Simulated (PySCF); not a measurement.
# I2 at other levels of theory

Aim: see what other levels and later steps give for I2.

Program: PySCF 2.14.0. Level of theory: method and basis as typed in the scripts. These are calculated values, not measurements.

5 further runs of the same task are left out: 3 for a known fault of the program, 2 that didn't finish.

## Step 1: The starting structure

I2: 2 atoms, charge 0, spin multiplicity 1.

Bond lengths: I1–I2 3.013 Å.

## Step 2: The run that the others are compared with

input.py

```python
from pyscf import gto, scf

mol = gto.M(
    atom='I 0 0 0; I 0 0 3.013',
    basis='def2-svp',
    ecp={'I': 'def2-svp'},
    charge=0,
    spin=0,
    verbose=3,
)
mf = scf.RHF(mol)
mf.kernel()
mf.dip_moment()
print('orbital energies (hartree):', mf.mo_energy[..., max(0, mol.nelec[1]-3):mol.nelec[0]+3].round(4))
```

Launch:

```
OMP_NUM_THREADS=1 python input.py
```

The log of this run is left out.

Base result: E(SCF) = -593.300560 Eh, μ = 0.00 D.

The bond length is a typed value, not an optimised one.

## Step 3: Olyp (RKS)

Run 1 changes functional: none (Hartree–Fock) → olyp; SCF type: RHF → RKS; step after the SCF: none → analyze.

input.py: that of step 2 with these lines changed.

```diff
@@ -1,2 +1,2 @@
-from pyscf import gto, scf
+from pyscf import gto, dft
 
@@ -10,4 +10,5 @@
 )
-mf = scf.RHF(mol)
+mf = dft.RKS(mol, xc='olyp')
 mf.kernel()
+mf.mulliken_pop()
 mf.dip_moment()
```

Launch:

```
OMP_NUM_THREADS=1 python input.py
```

Standard output:

```text
converged SCF energy = -595.971804026507
 ** Mulliken pop  **
pop of  0 I 4s            1.82852
pop of  0 I 5s            0.22422
pop of  0 I 6s            1.40908
pop of  0 I 7s            0.52824
pop of  0 I 4px           0.96942
pop of  0 I 4py           0.96942
pop of  0 I 4pz           1.00311
pop of  0 I 5px           1.05145
pop of  0 I 5py           1.05145
pop of  0 I 5pz           1.00799
pop of  0 I 6px           1.01888
pop of  0 I 6py           1.01888
pop of  0 I 6pz           0.52121
pop of  0 I 7px           0.95627
pop of  0 I 7py           0.95627
pop of  0 I 7pz           0.46559
pop of  0 I 4dxy          1.96106
pop of  0 I 4dyz          1.96026
pop of  0 I 4dz^2         1.95981
pop of  0 I 4dxz          1.96026
pop of  0 I 4dx2-y2       1.96106
pop of  0 I 5dxy          0.03894
pop of  0 I 5dyz          0.04372
pop of  0 I 5dz^2         0.05223
pop of  0 I 5dxz          0.04372
pop of  0 I 5dx2-y2       0.03894
pop of  1 I 4s            1.82852
pop of  1 I 5s            0.22422
pop of  1 I 6s            1.40908
pop of  1 I 7s            0.52824
pop of  1 I 4px           0.96942
pop of  1 I 4py           0.96942
pop of  1 I 4pz           1.00311
pop of  1 I 5px           1.05145
pop of  1 I 5py           1.05145
pop of  1 I 5pz           1.00799
pop of  1 I 6px           1.01888
pop of  1 I 6py           1.01888
pop of  1 I 6pz           0.52121
pop of  1 I 7px           0.95627
pop of  1 I 7py           0.95627
pop of  1 I 7pz           0.46559
pop of  1 I 4dxy          1.96106
pop of  1 I 4dyz          1.96026
pop of  1 I 4dz^2         1.95981
pop of  1 I 4dxz          1.96026
pop of  1 I 4dx2-y2       1.96106
pop of  1 I 5dxy          0.03894
pop of  1 I 5dyz          0.04372
pop of  1 I 5dz^2         0.05223
pop of  1 I 5dxz          0.04372
pop of  1 I 5dx2-y2       0.03894
 ** Mulliken atomic charges  **
charge of    0I =      0.00000
charge of    1I =     -0.00000
Dipole moment(X, Y, Z, Debye): -0.00000,  0.00000, -0.00000
orbital energies (hartree): [-0.2634 -0.2305 -0.2305 -0.1986  0.2087  0.2643]
```

Run time: 2.1 s. Hardware: 1 thread of Arm Neoverse V2, shared host; peak memory 0.21 GiB.

Outcome: E(SCF) = -595.971804 Eh, μ = 0.00 D.

## Step 4: Gradient

Run 2 changes step after the SCF: none → gradient.

input.py: that of step 2 with these lines changed.

```diff
@@ -12,2 +12,3 @@
 mf.kernel()
+mf.nuc_grad_method().kernel()
 mf.dip_moment()
```

Launch:

```
OMP_NUM_THREADS=1 python input.py
```

Standard output:

```text
converged SCF energy = -593.300560039435
--------------- RHF gradients ---------------
         x                y                z
0 I     0.0000000000    -0.0000000000    -0.0419801948
1 I    -0.0000000000     0.0000000000     0.0419801948
----------------------------------------------
Dipole moment(X, Y, Z, Debye): -0.00000, -0.00000, -0.00000
orbital energies (hartree): [-0.4216 -0.376  -0.376  -0.0735  0.3867  0.4502]
```

It took 3 s on 1 thread of Arm Neoverse V2, shared host.

Outcome: E(SCF) = -593.300560 Eh (no change), μ = 0.00 D, gradient on the second atom 0.0420 Eh/bohr.

## Step 5: MP2

Run 3 changes step after the SCF: none → mp2.

input.py: that of step 2 with these lines changed.

```diff
@@ -1,2 +1,2 @@
-from pyscf import gto, scf
+from pyscf import gto, scf, mp
 
@@ -12,2 +12,3 @@
 mf.kernel()
+mp.MP2(mf).kernel()
 mf.dip_moment()
```

Launch:

```
OMP_NUM_THREADS=1 python input.py
```

Standard output:

```text
converged SCF energy = -593.300560039435
E(RMP2) = -593.566887338902  E_corr = -0.266327299467197
E(SCS-RMP2) = -593.551965493585  E_corr = -0.251405454150402
Dipole moment(X, Y, Z, Debye): -0.00000, -0.00000, -0.00000
orbital energies (hartree): [-0.4216 -0.376  -0.376  -0.0735  0.3867  0.4502]
```

Wall time 0.94 s (1 thread of Arm Neoverse V2, shared host).

Result: E(SCF) = -593.300560 Eh (no change), E(MP2) − E(SCF) = -0.26633 Eh, μ = 0.00 D (of the SCF density).

## Step 6: Side by side

| run | E(SCF) (hartree) | from base (eV) | after the SCF |
| --- | --- | --- | --- |
| base | -593.300560 | 0 | n/a |
| olyp (RKS) | -595.971804 | not comparable | n/a |
| gradient | -593.300560 | 0.0000 | n/a |
| MP2 | -593.300560 | 0.0000 | MP2 correlation -7.247 eV |

Wall time on 1 thread of Arm Neoverse V2, shared host, start-up included: base 0.86 s; olyp (RKS) 2.1 s; gradient 3 s; MP2 0.94 s.

**Reading.** A lower total energy from another functional means nothing by itself.
